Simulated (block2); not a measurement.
# SeF (Selenium monofluoride) at DMRG/STO-6G

What is the energy change on altering one bond length of SeF (Selenium monofluoride) at DMRG/STO-6G? 

The results are computed with block2 0.5.4.

5 further runs of the same task are left out: 5 set aside as unsound or not needed.

**1. The system as given**

The species is SeF (2 atoms), meant as a doublet with charge 0. As SMILES, `F[Se]`. The coordinates come from a PBE0-D4/def2-TZVP relaxation.

Bond lengths: F1–Se2 1.737 Å.

**2. A single-point energy at DMRG/STO-6G**

The input, run_dmrg.py:

```python
import numpy as np
from pyscf import cc, dft, gto, mcscf, mp, scf
from pyblock2._pyscf.ao2mo import integrals as itg
from pyblock2.driver.core import DMRGDriver, SymmetryTypes

mol = gto.M(atom="""
F      0.00000000     0.00000000     0.06627270
Se     0.00000000     0.00000000     3.34961514
""", basis="sto-6g", unit="bohr", charge=0, spin=1, verbose=3, max_memory=2000)
print("nao                            = %d" % (mol.nao))
mf = scf.ROHF(mol)
mf.conv_tol = 1e-10
mf.max_cycle = 200
mf.kernel()
if not mf.converged:
    mf = mf.newton().run(mf.mo_coeff, mf.mo_occ)
print("E(SCF)                         = %.10f" % (mf.e_tot))
# MP2, CCSD and CCSD(T) with the same frozen core
ref = scf.UHF(mol).run(mf.make_rdm1(), conv_tol=1e-10)
pt = mp.MP2(ref, frozen=10).run()
mycc = cc.CCSD(ref, frozen=10)
mycc.max_cycle = 150
mycc.kernel()
print("E(MP2)                         = %.10f" % (pt.e_tot))
if mycc.converged:
    print(f"E(CCSD)                        = {mycc.e_tot:.10f}")
    print(f"E(CCSD(T))                     = {mycc.e_tot + mycc.ccsd_t():.10f}")
# a few density functionals on the same geometry and basis
ks = dft.UKS(mol, xc="tpssh").set(conv_tol=1e-9, verbose=3).run(mf.make_rdm1())
if ks.converged:
    print(f"E(TPSSh)                       = {ks.e_tot:.8f}")
ks = dft.UKS(mol, xc="b3lyp").set(conv_tol=1e-9, verbose=3).run(mf.make_rdm1())
if ks.converged:
    print("E(B3LYP)                       = %.8f" % (ks.e_tot))
ks = dft.UKS(mol, xc="r2scan").set(conv_tol=1e-9, verbose=3).run(mf.make_rdm1())
if ks.converged:
    print(f"E(r2SCAN)                      = {ks.e_tot:.8f}")
# natural orbitals of MP2 give a compact matrix product state
occ_no, mo = mcscf.addons.make_natural_orbitals(mp.MP2(mf.to_uhf(), frozen=10).run())
mf.mo_coeff = mo
ncas, n_elec, spin, ecore, h1e, g2e, orb_sym = itg.get_rhf_integrals(mf, ncore=10, ncas=13, pg_symm=False, g2e_symm=8)
drv = DMRGDriver(scratch="./tmp", symm_type=SymmetryTypes.SU2, stack_mem=1500 << 20, n_threads=1)
drv.initialize_system(n_sites=ncas, n_elec=n_elec, spin=spin, orb_sym=orb_sym)
mpo = drv.get_qc_mpo(h1e=h1e, g2e=g2e, ecore=ecore, iprint=0)
occs = np.array([1.8] * 11 + [1.0] * 1 + [0.2] * 1)
mps = drv.get_random_mps(tag="GS", bond_dim=50, nroots=1, occs=occs)
bond_dims = [50] * 4 + [75] * 2 + [100] * 3
noises = [0.0001] * 4 + [0.0001] * 2 + [1e-05] * 3 + [0]
thrds = [1e-07] * 9
e = drv.dmrg(mpo, mps, n_sweeps=15, tol=1e-07, bond_dims=bond_dims, noises=noises, thrds=thrds, iprint=1)
ms, dws, es = drv.get_dmrg_results()
print("max discarded weight           = %.3e" % (dws[-1]))
print(f"final energy                   = {e:.10f}")
dm1 = drv.get_1pdm(mps)
print("NOONs                          =", np.round(np.linalg.eigvalsh(dm1)[::-1], 5).tolist())
c_act = mf.mo_coeff[:, 10:23]
dm_ao = c_act @ dm1 @ c_act.T + 2 * mf.mo_coeff[:, :10] @ mf.mo_coeff[:, :10].T
print("dipole moment (debye)          =", np.round(scf.hf.dip_moment(mol, dm_ao, verbose=0), 4).tolist())
print("largest bipartite entropy      = %.4f" % (max(drv.get_bipartite_entanglement(mps))))
csf, coef = drv.get_csf_coefficients(mps, cutoff=0.1, iprint=1)
print(f"c0^2                           = {np.max(np.abs(coef)) ** 2:.4f}")
# FCI check
ci = mcscf.CASCI(mf, 13, (12, 11))
ci.fix_spin_(ss=0.75)
ci.fcisolver.conv_tol = 1e-10
ci.fcisolver.max_cycle = 200
ci.kernel()
print("FCI energy                     = %.10f" % (ci.e_tot))
```

Command:

```console
$ python run_dmrg.py
```

Output:

```text
nao                            = 23
converged SCF energy = -2486.58711077681
[... 1 line left out ...]
converged SCF energy = -2486.5879172066  <S^2> = 0.75900212  2S+1 = 2.0089819
[... 7 lines left out ...]
converged SCF energy = -2488.34394847082  <S^2> = 0.7502814  2S+1 = 2.0002814
[... 1 line left out ...]
converged SCF energy = -2488.29733257843  <S^2> = 0.75020932  2S+1 = 2.0002093
[... 1 line left out ...]
converged SCF energy = -2488.39368591791  <S^2> = 0.75029294  2S+1 = 2.0002929
[... 28 lines left out ...]
Sweep =    8 | Direction =  forward | Bond dimension =  100 | Noise =  1.00e-05 | Dav threshold =  1.00e-07
Time elapsed =      4.076 | E =   -2486.6373811370 | DE = 2.84e-14 | DW = 1.91012e-20

Sweep =    9 | Direction = backward | Bond dimension =  100 | Noise =  0.00e+00 | Dav threshold =  1.00e-08
Time elapsed =      4.390 | E =   -2486.6373811476 | DE = -1.06e-08 | DW = 5.95205e-21

max discarded weight           = 5.952e-21
final energy                   = -2486.6373811476
NOONs                          = [2.0, 2.0, 2.0, 1.99999, 1.99999, 1.9997, 1.99952, 1.99741, 1.99687, 1.97577, 1.92808, 1.0236, 0.07907]
dipole moment (debye)          = [0.0, -0.0, -0.1928]
largest bipartite entropy      = 0.3432
DTRIE T =      0.001
Number of CSF =          4 (cutoff =       0.1)
Sum of weights of included CSF =    0.992537803808637

CSF          0 22222222222-0  =    0.964711997489613
CSF          1 22222222220-2  =   -0.155978434211203
CSF          2 222222222-+2-  =    0.141741581526386
CSF          3 222222222-220  =   -0.132093216463445
c0^2                           = 0.9307
CASCI E = -2486.63738115364  E(CI) = -186.179578158185  S^2 = 0.7500000
FCI energy                     = -2486.6373811536
```

It took 11 s on 1 thread of Arm Neoverse V2, shared host; peak memory 0.27 GiB.

**3. The distorted shape: a single-point energy at DMRG/STO-6G**

The input, block2_dmrg.py:

```python
import numpy as np
from pyscf import cc, dft, gto, mcscf, mp, scf
from pyblock2._pyscf.ao2mo import integrals as itg
from pyblock2.driver.core import DMRGDriver, SymmetryTypes
from scipy.stats import linregress

geom = """
F
Se 1 1.9981
"""
mol = gto.M(
    atom=geom,
    basis="sto-6g",
    spin=1,
    verbose=3,
)
print("basis functions = %d" % (mol.nao))
mf = scf.ROHF(mol)
mf.conv_tol = 1e-10
mf.max_cycle = 200
mf.kernel()
if not mf.converged:
    mf = mf.newton().run(mf.mo_coeff, mf.mo_occ)
print("reference energy = %.10f" % (mf.e_tot))
ref = scf.UHF(mol).run(mf.make_rdm1(), conv_tol=1e-10)
pt = mp.MP2(ref, frozen=10).run()
mycc = cc.CCSD(ref, frozen=10)
mycc.max_cycle = 150
mycc.kernel()
print(f"MP2 total energy = {pt.e_tot:.10f}")
if mycc.converged:
    print(f"E(CCSD) = {mycc.e_tot:.10f}")
    print(f"CCSD(T) total energy = {mycc.e_tot + mycc.ccsd_t():.10f}")
ks = dft.UKS(mol, xc="tpssh").set(conv_tol=1e-9, verbose=3).run(mf.make_rdm1())
if ks.converged:
    print(f"E(TPSSh) = {ks.e_tot:.8f}")
ks = dft.UKS(mol, xc="b3lyp").set(conv_tol=1e-9, verbose=3).run(mf.make_rdm1())
if ks.converged:
    print(f"E(B3LYP) = {ks.e_tot:.8f}")
ks = dft.UKS(mol, xc="r2scan").set(conv_tol=1e-9, verbose=3).run(mf.make_rdm1())
if ks.converged:
    print(f"E(r2SCAN) = {ks.e_tot:.8f}")
occ_no, mo = mcscf.addons.make_natural_orbitals(mp.MP2(mf.to_uhf(), frozen=10).run())
mf.mo_coeff = mo
ncas, n_elec, spin, ecore, h1e, g2e, orb_sym = itg.get_rhf_integrals(mf, ncore=10, ncas=13, pg_symm=False, g2e_symm=1)
driver = DMRGDriver(scratch="./tmp", symm_type=SymmetryTypes.SU2, stack_mem=1500 << 20, n_threads=1)
idx = driver.orbital_reordering(h1e, g2e, method="fiedler")
print("orbital order:", idx.tolist())
h1e = h1e[np.ix_(idx, idx)]
g2e = g2e[np.ix_(idx, idx, idx, idx)]
orb_sym = np.array(orb_sym)[idx]
driver.initialize_system(n_sites=ncas, n_elec=n_elec, spin=spin, orb_sym=orb_sym)
mpo = driver.get_qc_mpo(h1e=h1e, g2e=g2e, ecore=ecore, iprint=0)
occs = np.array([1.7] * 11 + [1.0] * 1 + [0.3] * 1)[idx]
ket = driver.get_random_mps(tag="GS", bond_dim=75, nroots=1, occs=occs)
bond_dims = [75] * 3 + [100] * 4
noises = [0.0001] * 3 + [1e-05] * 4 + [0]
thrds = [1e-09] * 7
e = driver.dmrg(mpo, ket, n_sweeps=13, tol=1e-07, bond_dims=bond_dims, noises=noises, thrds=thrds, iprint=1)
ms, dws, es = driver.get_dmrg_results()
print("discarded weight = %.3e" % (dws[-1]))
print(f"E(final) = {e:.10f}")
dm1 = driver.get_1pdm(ket)
print("natural occupations =", np.round(np.linalg.eigvalsh(dm1)[::-1], 5).tolist())
c_act = mf.mo_coeff[:, 10:23][:, idx]
dm_ao = c_act @ dm1 @ c_act.T + 2 * mf.mo_coeff[:, :10] @ mf.mo_coeff[:, :10].T
print("dipole / D =", np.round(scf.hf.dip_moment(mol, dm_ao, verbose=0), 4).tolist())
print("largest bipartite entropy = %.4f" % (max(driver.get_bipartite_entanglement(ket))))
ket = driver.adjust_mps(ket, dot=2)[0]
back = [90, 75, 60, 45]
driver.dmrg(mpo, ket, n_sweeps=4 * len(back), tol=0, bond_dims=[m for m in back for _ in range(4)], noises=[0] * (4 * len(back)), thrds=[1e-9] * (4 * len(back)), iprint=1)
ms, dws, es = driver.get_dmrg_results()
ms, dws, es = ms[3::4], dws[3::4], np.array(es)[3::4, 0]
fit = linregress(dws, es)
print("bond dimensions =", np.round(ms, 1).tolist())
print("discarded weights =", np.round(dws, 12).tolist())
print("energies at each M =", np.round(es, 9).tolist())
print("extrapolated energy = %.8f" % (fit.intercept))
print("error estimate = %.3e" % (abs(fit.intercept - es.min()) / 5))
ci = mcscf.CASCI(mf, 13, (12, 11))
ci.fix_spin_(ss=0.75)
ci.fcisolver.conv_tol = 1e-10
ci.fcisolver.max_cycle = 200
ci.kernel()
print("E(FCI) = %.10f" % (ci.e_tot))
```

Command:

```console
$ python block2_dmrg.py
```

Output:

```text
basis functions = 23
converged SCF energy = -2486.55792049181
[... 1 line left out ...]
converged SCF energy = -2486.5574423984  <S^2> = 0.76778653  2S+1 = 2.0177081
[... 6 lines left out ...]
CCSD(T) total energy = -2486.6284121596
[... 2 lines left out ...]
converged SCF energy = -2488.27944497942  <S^2> = 0.75124958  2S+1 = 2.0012492
[... 31 lines left out ...]
discarded weight = 9.867e-21
[... 2 lines left out ...]
dipole / D = [-0.071, 0.0, -0.0]
[... 35 lines left out ...]
Sweep =   11 | Direction = backward | Bond dimension =   60 | Noise =  0.00e+00 | Dav threshold =  1.00e-09
Time elapsed =      2.412 | E =   -2486.6302869810 | DE = 0.00e+00 | DW = 9.04648e-21

Sweep =   12 | Direction =  forward | Bond dimension =   45 | Noise =  0.00e+00 | Dav threshold =  1.00e-09
Time elapsed =      2.610 | E =   -2486.6302869810 | DE = -5.68e-14 | DW = 7.96358e-21

Sweep =   13 | Direction = backward | Bond dimension =   45 | Noise =  0.00e+00 | Dav threshold =  1.00e-09
Time elapsed =      2.808 | E =   -2486.6302869810 | DE = 0.00e+00 | DW = 9.34842e-21

Sweep =   14 | Direction =  forward | Bond dimension =   45 | Noise =  0.00e+00 | Dav threshold =  1.00e-09
Time elapsed =      3.007 | E =   -2486.6302869810 | DE = 1.14e-13 | DW = 1.13619e-20

Sweep =   15 | Direction = backward | Bond dimension =   45 | Noise =  0.00e+00 | Dav threshold =  1.00e-09
Time elapsed =      3.199 | E =   -2486.6302869810 | DE = 0.00e+00 | DW = 6.90214e-21

bond dimensions = [90, 75, 60, 45]
discarded weights = [0.0, 0.0, 0.0, 0.0]
energies at each M = [-2486.630286981, -2486.630286981, -2486.630286981, -2486.630286981]
extrapolated energy = -2486.63028698
error estimate = 0.000e+00
CASCI E = -2486.63028698322  E(CI) = -181.719693570695  S^2 = 0.7500000
E(FCI) = -2486.6302869832
```

Wall time 14 s (1 thread of Arm Neoverse V2, shared host); peak memory 0.29 GiB.

**4. Outcome**

Level: DMRG/STO-6G, 10 core orbitals frozen.

```
                                                                   quantity           value
                                           run 1, DMRG/STO-6G: total energy  -2486.63738 Eh
run 1, DMRG/STO-6G: dipole moment (of the density that the program reports)          0.19 D
                                              distorted shape: total energy  -2486.63029 Eh
   distorted shape: dipole moment (of the density that the program reports)          0.07 D
         energy change with the F1–Se2 bond stretched from 1.737 to 1.998 Å        0.193 eV
```

With the F1–Se2 bond stretched from 1.737 to 1.998 Å the energy rises by 0.19 eV (4.5 kcal/mol). The first shape isn't relaxed at this level, so the change isn't measured from a minimum. The minimal basis adds a large error of its own.
